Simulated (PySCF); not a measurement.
# C₂H₈GeSi₂: core binding energies at several levels of theory, part 4 of 4

PySCF 2.14.0. Atoms count from 0. Earlier steps stand in the parts before.

## (9) X-ray photoelectron lines: SCAN, X2C

Job settings and geometry (Å):

```
{"job": {"kind": "xps", "basis": "def2-TZVP"}, "charge": 0, "multiplicity": 1}
Si     2.287477     0.542531    -0.279820
Si     0.141825    -0.162759    -0.901947
C     -0.584163    -1.483922     0.243754
C     -1.602703    -0.887988     0.905132
Ge    -1.699341     0.929830     0.160085
H      2.648263     1.806160    -0.996049
H      2.305375     0.803254     1.192959
H      3.323315    -0.490942    -0.596271
H      0.096405    -0.465306    -2.369023
H     -0.277795    -2.523366     0.422940
H     -2.202392    -1.384863     1.679475
H     -2.984308     1.226379    -0.636213
H     -1.461337     2.074905     1.164532
```

Level: delta-SCF UKS SCAN, def2-TZVP on the ionised atom, pcseg-1 elsewhere, spin-free X2C.

The program printed:

```text
ground state, core basis on atom 0 (Si), 150 functions
  cycle   1  E = -2754.96540908  |g| = 3.79e-01
  cycle   2  E = -2754.89317777  |g| = 5.94e-01
  cycle   3  E = -2755.00522833  |g| = 5.83e-02
  cycle   4  E = -2755.00664114  |g| = 1.69e-02
  cycle   5  E = -2755.00676762  |g| = 4.76e-03
  cycle   6  E = -2755.00677324  |g| = 2.47e-03
  cycle   7  E = -2755.00677385  |g| = 1.09e-03
  cycle   8  E = -2755.00677356  |g| = 2.15e-04
  E(ground) = -2755.16368712 Eh
hole in Si 1s of atom 0
  cycle   1  E = -2686.06520447  |g| = 2.95e+00
  cycle   2  E = -2684.82377172  |g| = 2.22e+00
  cycle   3  E = -2683.11291737  |g| = 1.75e+00
  cycle   4  E = -2686.77511100  |g| = 5.73e-01
  cycle   5  E = -2686.92496922  |g| = 3.41e-01
  cycle   6  E = -2687.01115280  |g| = 8.43e-02
  cycle   7  E = -2687.01347897  |g| = 6.59e-02
  cycle   8  E = -2687.01587221  |g| = 2.21e-02
  cycle   9  E = -2687.01616687  |g| = 2.60e-03
  cycle  10  E = -2687.01617281  |g| = 1.12e-03
  cycle  11  E = -2687.01617567  |g| = 4.78e-04
  E(ion) = -2687.18101181 Eh   <S^2> = 0.7524   hole on atom = 1.000   binding energy = 1849.903 eV
hole in Si 2p of atom 0
  cycle   1  E = -2750.73810932  |g| = 1.18e+00
  cycle   2  E = -2750.16039520  |g| = 1.26e+00
  cycle   3  E = -2750.90160474  |g| = 4.52e-01
  cycle   4  E = -2751.03795939  |g| = 2.21e-01
  cycle   5  E = -2751.05828839  |g| = 1.29e-01
  cycle   6  E = -2751.06802059  |g| = 3.68e-02
  cycle   7  E = -2751.06881518  |g| = 9.45e-03
  cycle   8  E = -2751.06887466  |g| = 3.49e-03
  cycle   9  E = -2751.06888249  |g| = 8.96e-04
  cycle  10  E = -2751.06888465  |g| = 5.35e-04
  cycle  11  E = -2751.06888469  |g| = 3.31e-04
  E(ion) = -2751.23862856 Eh   <S^2> = 0.7532   hole on atom = 1.003   binding energy = 106.806 eV
  2p3/2 = 106.607 eV   2p1/2 = 107.218 eV
ground state, core basis on atom 1 (Si), 150 functions
  cycle   1  E = -2755.00979821  |g| = 4.02e-02
  cycle   2  E = -2755.00964754  |g| = 3.70e-02
  cycle   3  E = -2755.00985861  |g| = 2.20e-02
  cycle   4  E = -2755.01000368  |g| = 3.39e-03
  cycle   5  E = -2755.01000794  |g| = 6.39e-04
  cycle   6  E = -2755.01000857  |g| = 2.92e-04
  E(ground) = -2755.16700936 Eh
hole in Si 1s of atom 1
  cycle   1  E = -2686.06413473  |g| = 2.95e+00
  cycle   2  E = -2685.79598288  |g| = 1.87e+00
  cycle   3  E = -2686.33649557  |g| = 9.27e-01
  cycle   4  E = -2686.93008415  |g| = 3.91e-01
  cycle   5  E = -2686.98957215  |g| = 2.58e-01
  cycle   6  E = -2687.02940533  |g| = 2.37e-02
  cycle   7  E = -2687.02961588  |g| = 1.83e-02
  cycle   8  E = -2687.02983989  |g| = 5.47e-03
  cycle   9  E = -2687.02985649  |g| = 2.12e-03
  cycle  10  E = -2687.02985936  |g| = 8.09e-04
  cycle  11  E = -2687.02985912  |g| = 5.23e-04
  cycle  12  E = -2687.02986222  |g| = 4.65e-04
  E(ion) = -2687.19446448 Eh   <S^2> = 0.7529   hole on atom = 1.000   binding energy = 1849.627 eV
hole in Si 2p of atom 1
  cycle   1  E = -2750.73777780  |g| = 1.19e+00
  cycle   2  E = -2750.30230996  |g| = 1.23e+00
  cycle   3  E = -2750.92852757  |g| = 4.59e-01
  cycle   4  E = -2751.04893283  |g| = 2.33e-01
  cycle   5  E = -2751.07701159  |g| = 8.73e-02
  cycle   6  E = -2751.08164988  |g| = 2.12e-02
  cycle   7  E = -2751.08194116  |g| = 4.67e-03
  cycle   8  E = -2751.08195628  |g| = 1.76e-03
  cycle   9  E = -2751.08195889  |g| = 6.36e-04
  cycle  10  E = -2751.08195973  |g| = 3.26e-04
  E(ion) = -2751.25099083 Eh   <S^2> = 0.7537   hole on atom = 1.003   binding energy = 106.560 eV
  2p3/2 = 106.341 eV   2p1/2 = 106.952 eV
ground state, core basis on atom 2 (C), 148 functions
  cycle   1  E = -2754.98652476  |g| = 2.66e-02
  cycle   2  E = -2754.98609941  |g| = 4.74e-02
  cycle   3  E = -2754.98669946  |g| = 9.19e-03
  cycle   4  E = -2754.98672449  |g| = 3.42e-03
  cycle   5  E = -2754.98672777  |g| = 4.00e-04
  E(ground) = -2755.18527979 Eh
hole in C 1s of atom 2
  cycle   1  E = -2743.73261575  |g| = 1.48e+00
  cycle   2  E = -2742.08005196  |g| = 2.05e+00
  cycle   3  E = -2744.09360227  |g| = 5.66e-01
  cycle   4  E = -2744.24331389  |g| = 3.43e-01
  cycle   5  E = -2744.29669778  |g| = 1.92e-01
  cycle   6  E = -2744.31568690  |g| = 3.45e-02
  cycle   7  E = -2744.31660467  |g| = 9.07e-03
  cycle   8  E = -2744.31671794  |g| = 4.58e-03
  cycle   9  E = -2744.31676789  |g| = 3.10e-03
  cycle  10  E = -2744.31679494  |g| = 2.05e-03
  cycle  11  E = -2744.31680756  |g| = 1.17e-03
  cycle  12  E = -2744.31681182  |g| = 5.75e-04
  cycle  13  E = -2744.31681337  |g| = 2.50e-04
  E(ion) = -2744.51443825 Eh   <S^2> = 0.8075   hole on atom = 1.000   binding energy = 290.368 eV
ground state, core basis on atom 3 (C), 148 functions
  cycle   1  E = -2754.98741333  |g| = 2.82e-02
  cycle   2  E = -2754.98643997  |g| = 6.54e-02
  cycle   3  E = -2754.98763008  |g| = 3.83e-03
  cycle   4  E = -2754.98763275  |g| = 2.78e-03
  cycle   5  E = -2754.98763739  |g| = 6.93e-04
  cycle   6  E = -2754.98763730  |g| = 3.06e-04
  E(ground) = -2755.18592182 Eh
hole in C 1s of atom 3
  cycle   1  E = -2743.72635880  |g| = 1.48e+00
  cycle   2  E = -2741.85919954  |g| = 2.09e+00
  cycle   3  E = -2744.02513617  |g| = 6.43e-01
  cycle   4  E = -2744.25156313  |g| = 3.09e-01
  cycle   5  E = -2744.29484615  |g| = 1.95e-01
  cycle   6  E = -2744.31390815  |g| = 3.99e-02
  cycle   7  E = -2744.31513823  |g| = 1.01e-02
  cycle   8  E = -2744.31526557  |g| = 4.49e-03
  cycle   9  E = -2744.31532359  |g| = 3.14e-03
  cycle  10  E = -2744.31534902  |g| = 1.80e-03
  cycle  11  E = -2744.31536239  |g| = 8.19e-04
  cycle  12  E = -2744.31536247  |g| = 4.29e-04
  E(ion) = -2744.51256790 Eh   <S^2> = 0.8094   hole on atom = 1.000   binding energy = 290.437 eV
```

It took 62 s on 1 thread of Arm Neoverse N1, shared host; peak memory 0.54 GiB.

Binding energies by hole, beside the orbital energy of the ground state; the difference holds orbital relaxation and, for a density functional, its self-interaction error:

| hole | stands for | environment | ΔSCF (eV; 2p as the shell's mean) | −ε (eV) | ⟨S²⟩ |
| --- | --- | --- | --- | --- | --- |
| Si1s on Si0 | Si0 | silicon bonded to Si, 3 H | 1849.90 | 1794.2 | 0.752 |
| Si2p on Si0 | Si0 | silicon bonded to Si, 3 H | 106.81 | 96.2 | 0.753 |
| Si1s on Si1 | Si1 | silicon bonded to C, Ge, Si, H, in a 4-membered ring | 1849.63 | 1794.3 | 0.753 |
| Si2p on Si1 | Si1 | silicon bonded to C, Ge, Si, H, in a 4-membered ring | 106.54 | 96.3 | 0.754 |
| C1s on C2 | C2 | alkene CH | 290.37 | 273.9 | 0.807 |
| C1s on C3 | C3 | alkene CH | 290.44 | 274.1 | 0.809 |

With the spin-orbit splitting: Si0 2p3/2 106.61, 2p1/2 107.22 eV; Si1 2p3/2 106.34, 2p1/2 106.95 eV. The table gives each 2p level as the mean over the whole 2p shell (two parts 2p3/2, one part 2p1/2), which differs a little from the single hole in the log.

## (10) X-ray photoelectron lines: SCAN, non-relativistic

Settings changed since step 9:

```diff
@@ -1,2 +1,2 @@
-{"job": {"kind": "xps", "basis": "def2-TZVP"}, "charge": 0, "multiplicity": 1}
+{"job": {"kind": "xps", "x2c": false}, "charge": 0, "multiplicity": 1}
 Si     2.287477     0.542531    -0.279820
```

Level: delta-SCF UKS SCAN, pcX-2 on the ionised atom, pcseg-1 elsewhere, non-relativistic.

The program printed:

```text
ground state, core basis on atom 0 (Si), 173 functions
  cycle   1  E = -2736.61588426  |g| = 4.93e-01
  cycle   2  E = -2736.54047785  |g| = 6.18e-01
  cycle   3  E = -2736.65498753  |g| = 1.33e-01
  cycle   4  E = -2736.66117246  |g| = 3.30e-02
  cycle   5  E = -2736.66155101  |g| = 1.15e-02
  cycle   6  E = -2736.66157707  |g| = 5.47e-03
  cycle   7  E = -2736.66158912  |g| = 1.47e-03
  cycle   8  E = -2736.66158894  |g| = 3.31e-04
  E(ground) = -2736.81758120 Eh
hole in Si 1s of atom 0
  cycle   1  E = -2667.90803678  |g| = 4.32e+00
  cycle   2  E = -2667.14242278  |g| = 2.42e+00
  cycle   3  E = -2665.62452056  |g| = 1.78e+00
  cycle   4  E = -2668.56341536  |g| = 7.43e-01
  cycle   5  E = -2668.88997338  |g| = 3.54e-01
  cycle   6  E = -2668.96584834  |g| = 9.73e-02
  cycle   7  E = -2668.97284217  |g| = 3.60e-02
  cycle   8  E = -2668.97346630  |g| = 1.85e-02
  cycle   9  E = -2668.97363731  |g| = 6.66e-03
  cycle  10  E = -2668.97366584  |g| = 1.50e-03
  cycle  11  E = -2668.97366460  |g| = 5.89e-04
  cycle  12  E = -2668.97366530  |g| = 3.05e-04
  E(ion) = -2669.13646541 Eh   <S^2> = 0.7527   hole on atom = 1.000   binding energy = 1841.697 eV
hole in Si 2p of atom 0
  cycle   1  E = -2732.39718649  |g| = 1.22e+00
  cycle   2  E = -2731.94550051  |g| = 1.27e+00
  cycle   3  E = -2732.60282346  |g| = 4.06e-01
  cycle   4  E = -2732.70472184  |g| = 2.11e-01
  cycle   5  E = -2732.72442315  |g| = 1.17e-01
  cycle   6  E = -2732.73231848  |g| = 3.40e-02
  cycle   7  E = -2732.73295704  |g| = 9.69e-03
  cycle   8  E = -2732.73301587  |g| = 3.83e-03
  cycle   9  E = -2732.73302356  |g| = 8.45e-04
  cycle  10  E = -2732.73302485  |g| = 4.98e-04
  E(ion) = -2732.90068123 Eh   <S^2> = 0.7534   hole on atom = 1.002   binding energy = 106.584 eV
  2p3/2 = 106.383 eV   2p1/2 = 106.999 eV
ground state, core basis on atom 1 (Si), 173 functions
  cycle   1  E = -2736.66352681  |g| = 2.64e-02
  cycle   2  E = -2736.66345248  |g| = 2.30e-02
  cycle   3  E = -2736.66352781  |g| = 1.77e-02
  cycle   4  E = -2736.66361776  |g| = 3.81e-03
  cycle   5  E = -2736.66362148  |g| = 8.59e-04
  cycle   6  E = -2736.66362395  |g| = 1.82e-04
  E(ground) = -2736.81959577 Eh
hole in Si 1s of atom 1
  cycle   1  E = -2667.90524899  |g| = 4.32e+00
  cycle   2  E = -2667.67827436  |g| = 2.27e+00
  cycle   3  E = -2668.09616065  |g| = 1.08e+00
  cycle   4  E = -2668.79133398  |g| = 5.36e-01
  cycle   5  E = -2668.93131487  |g| = 3.05e-01
  cycle   6  E = -2668.98412309  |g| = 4.73e-02
  cycle   7  E = -2668.98516564  |g| = 2.19e-02
  cycle   8  E = -2668.98545867  |g| = 9.63e-03
  cycle   9  E = -2668.98551334  |g| = 2.56e-03
  cycle  10  E = -2668.98552021  |g| = 9.40e-04
  cycle  11  E = -2668.98551918  |g| = 5.05e-04
  cycle  12  E = -2668.98552188  |g| = 4.06e-04
  E(ion) = -2669.14798610 Eh   <S^2> = 0.7531   hole on atom = 1.000   binding energy = 1841.438 eV
hole in Si 2p of atom 1
  cycle   1  E = -2732.39503730  |g| = 1.24e+00
  cycle   2  E = -2731.98160543  |g| = 1.30e+00
  cycle   3  E = -2732.61291409  |g| = 4.30e-01
  cycle   4  E = -2732.71014547  |g| = 2.36e-01
  cycle   5  E = -2732.73874349  |g| = 9.15e-02
  cycle   6  E = -2732.74378015  |g| = 2.08e-02
  cycle   7  E = -2732.74401271  |g| = 8.62e-03
  cycle   8  E = -2732.74406355  |g| = 1.96e-03
  cycle   9  E = -2732.74406472  |g| = 6.95e-04
  cycle  10  E = -2732.74406596  |g| = 3.34e-04
  E(ion) = -2732.91103421 Eh   <S^2> = 0.7540   hole on atom = 1.002   binding energy = 106.357 eV
  2p3/2 = 106.135 eV   2p1/2 = 106.751 eV
ground state, core basis on atom 2 (C), 162 functions
  cycle   1  E = -2736.62959372  |g| = 4.48e-02
  cycle   2  E = -2736.62921549  |g| = 4.55e-02
  cycle   3  E = -2736.62957448  |g| = 2.74e-02
  cycle   4  E = -2736.62974874  |g| = 8.42e-03
  cycle   5  E = -2736.62978243  |g| = 6.19e-04
  cycle   6  E = -2736.62978284  |g| = 2.82e-04
  E(ground) = -2736.82647719 Eh
hole in C 1s of atom 2
  cycle   1  E = -2725.37753224  |g| = 1.51e+00
  cycle   2  E = -2723.68660591  |g| = 2.21e+00
  cycle   3  E = -2725.80781899  |g| = 4.97e-01
  cycle   4  E = -2725.87654303  |g| = 4.02e-01
  cycle   5  E = -2725.96359140  |g| = 1.71e-01
  cycle   6  E = -2725.97812931  |g| = 3.63e-02
  cycle   7  E = -2725.97912297  |g| = 1.07e-02
  cycle   8  E = -2725.97925501  |g| = 4.74e-03
  cycle   9  E = -2725.97930464  |g| = 3.19e-03
  cycle  10  E = -2725.97933233  |g| = 1.95e-03
  cycle  11  E = -2725.97934388  |g| = 1.06e-03
  cycle  12  E = -2725.97934901  |g| = 5.34e-04
  cycle  13  E = -2725.97934886  |g| = 2.15e-04
  E(ion) = -2726.17531821 Eh   <S^2> = 0.8118   hole on atom = 1.000   binding energy = 289.833 eV
ground state, core basis on atom 3 (C), 162 functions
  cycle   1  E = -2736.63048566  |g| = 4.49e-02
  cycle   2  E = -2736.62973576  |g| = 5.85e-02
  cycle   3  E = -2736.63049305  |g| = 2.48e-02
  cycle   4  E = -2736.63066135  |g| = 4.28e-03
  cycle   5  E = -2736.63067165  |g| = 8.01e-04
  cycle   6  E = -2736.63067139  |g| = 3.58e-04
  E(ground) = -2736.82701963 Eh
hole in C 1s of atom 3
  cycle   1  E = -2725.37260651  |g| = 1.51e+00
  cycle   2  E = -2723.46795566  |g| = 2.26e+00
  cycle   3  E = -2725.75636675  |g| = 5.61e-01
  cycle   4  E = -2725.86576392  |g| = 4.04e-01
  cycle   5  E = -2725.96533504  |g| = 1.62e-01
  cycle   6  E = -2725.97710532  |g| = 5.12e-02
  cycle   7  E = -2725.97895622  |g| = 1.22e-02
  cycle   8  E = -2725.97911146  |g| = 4.77e-03
  cycle   9  E = -2725.97916515  |g| = 3.13e-03
  cycle  10  E = -2725.97919247  |g| = 1.69e-03
  cycle  11  E = -2725.97919887  |g| = 7.98e-04
  cycle  12  E = -2725.97919999  |g| = 4.48e-04
  E(ion) = -2726.17479829 Eh   <S^2> = 0.8121   hole on atom = 1.000   binding energy = 289.862 eV
```

It took 64 s on 1 thread of Arm Neoverse N1, shared host; peak memory 0.55 GiB.

Binding energies by hole, beside the orbital energy of the ground state; the difference holds orbital relaxation and, for a density functional, its self-interaction error:

| hole | stands for | environment | ΔSCF (eV; 2p as the shell's mean) | −ε (eV) | ⟨S²⟩ |
| --- | --- | --- | --- | --- | --- |
| Si1s on Si0 | Si0 | silicon bonded to Si, 3 H | 1841.70 | 1789.1 | 0.753 |
| Si2p on Si0 | Si0 | silicon bonded to Si, 3 H | 106.59 | 96.1 | 0.753 |
| Si1s on Si1 | Si1 | silicon bonded to C, Ge, Si, H, in a 4-membered ring | 1841.44 | 1789.2 | 0.753 |
| Si2p on Si1 | Si1 | silicon bonded to C, Ge, Si, H, in a 4-membered ring | 106.34 | 96.2 | 0.754 |
| C1s on C2 | C2 | alkene CH | 289.83 | 273.8 | 0.812 |
| C1s on C3 | C3 | alkene CH | 289.86 | 274.0 | 0.812 |

With the spin-orbit splitting: Si0 2p3/2 106.38, 2p1/2 107.00 eV; Si1 2p3/2 106.13, 2p1/2 106.75 eV. The table gives each 2p level as the mean over the whole 2p shell (two parts 2p3/2, one part 2p1/2), which differs a little from the single hole in the log.

## (11) Outcome

What follows sums up all 4 parts.

| quantity | value |
| --- | --- |
| point group | C1 |
| rotational constants (main isotopes) | 3.49, 1.14, 0.98 GHz |
| Si1s binding energies, SCAN/pcX-2 | Si0 1846.04, Si1 1845.79 eV |
| Si2p binding energies, SCAN/pcX-2 | Si0 106.54, Si1 106.30 eV |
| C1s binding energies, SCAN/pcX-2 | C3 289.97, C2 289.93 eV |
| Si1s binding energies, B3LYP/pcX-2 | Si0 1844.67, Si1 1844.36 eV |
| Si2p binding energies, B3LYP/pcX-2 | Si0 106.48, Si1 106.19 eV |
| C1s binding energies, B3LYP/pcX-2 | C3 290.02, C2 289.99 eV |
| Si1s binding energies, PBE0/pcX-2 | Si0 1843.85, Si1 1843.61 eV |
| Si2p binding energies, PBE0/pcX-2 | Si0 106.18, Si1 105.93 eV |
| C1s binding energies, PBE0/pcX-2 | C3 289.55, C2 289.52 eV |
| Si1s binding energies, PBE/pcX-2 | Si0 1842.72, Si1 1842.48 eV |
| Si2p binding energies, PBE/pcX-2 | Si0 105.85, Si1 105.61 eV |
| C1s binding energies, PBE/pcX-2 | C3 289.18, C2 289.16 eV |
| Si1s binding energies, HF/pcX-2 | Si0 1846.89, Si1 1846.53 eV |
| Si2p binding energies, HF/pcX-2 | Si0 105.97, Si1 105.63 eV |
| Si1s binding energies, SCAN/pcX-1 | Si0 1846.07, Si1 1845.83 eV |
| Si2p binding energies, SCAN/pcX-1 | Si0 106.65, Si1 106.42 eV |
| C1s binding energies, SCAN/pcX-1 | C3 289.99, C2 289.94 eV |
| Si1s binding energies, SCAN/def2-TZVP | Si0 1849.90, Si1 1849.63 eV |
| Si2p binding energies, SCAN/def2-TZVP | Si0 106.81, Si1 106.54 eV |
| C1s binding energies, SCAN/def2-TZVP | C3 290.44, C2 290.37 eV |
| Si1s binding energies, SCAN/pcX-2, non-relativistic | Si0 1841.70, Si1 1841.44 eV |
| Si2p binding energies, SCAN/pcX-2, non-relativistic | Si0 106.59, Si1 106.34 eV |
| C1s binding energies, SCAN/pcX-2, non-relativistic | C3 289.86, C2 289.83 eV |

What this shows: Single values in the summary come from the first sound run of each kind (SCAN/pcX-2), which need not be the best level. The start of the PBE0/def2-SVP relaxation was shaken at random by about 0.01 Å, so part of the energy gained, and of the first lengths quoted, undoes that. Over 9 steps the energy fell by 0.330 eV; of the close pairs, Si0–H7 changed most, 1.444 to 1.497 Å. At SCAN/pcX-2: Si0 (silicon bonded to Si, 3 H) binds its Si1s electron 0.25 eV more tightly than Si1 (silicon bonded to C, Ge, Si, H, in a 4-membered ring). At B3LYP/pcX-2: the C1s levels computed lie within 0.04 eV of one another, too close to rank. At PBE/pcX-2: Si0 (silicon bonded to Si, 3 H) binds its Si2p electron 0.25 eV more tightly than Si1 (silicon bonded to C, Ge, Si, H, in a 4-membered ring). At PBE/pcX-2: the C1s levels computed lie within 0.02 eV of one another, too close to rank. At SCAN/pcX-1: The Si2p levels kept as sound span 0.22 eV, from Si1 (silicon bonded to C, Ge, Si, H, in a 4-membered ring) up to Si0 (silicon bonded to Si, 3 H). At SCAN/pcX-1: the C1s levels computed lie within 0.05 eV of one another, too close to rank. At SCAN/def2-TZVP: the C1s levels computed lie within 0.07 eV of one another, too close to rank.
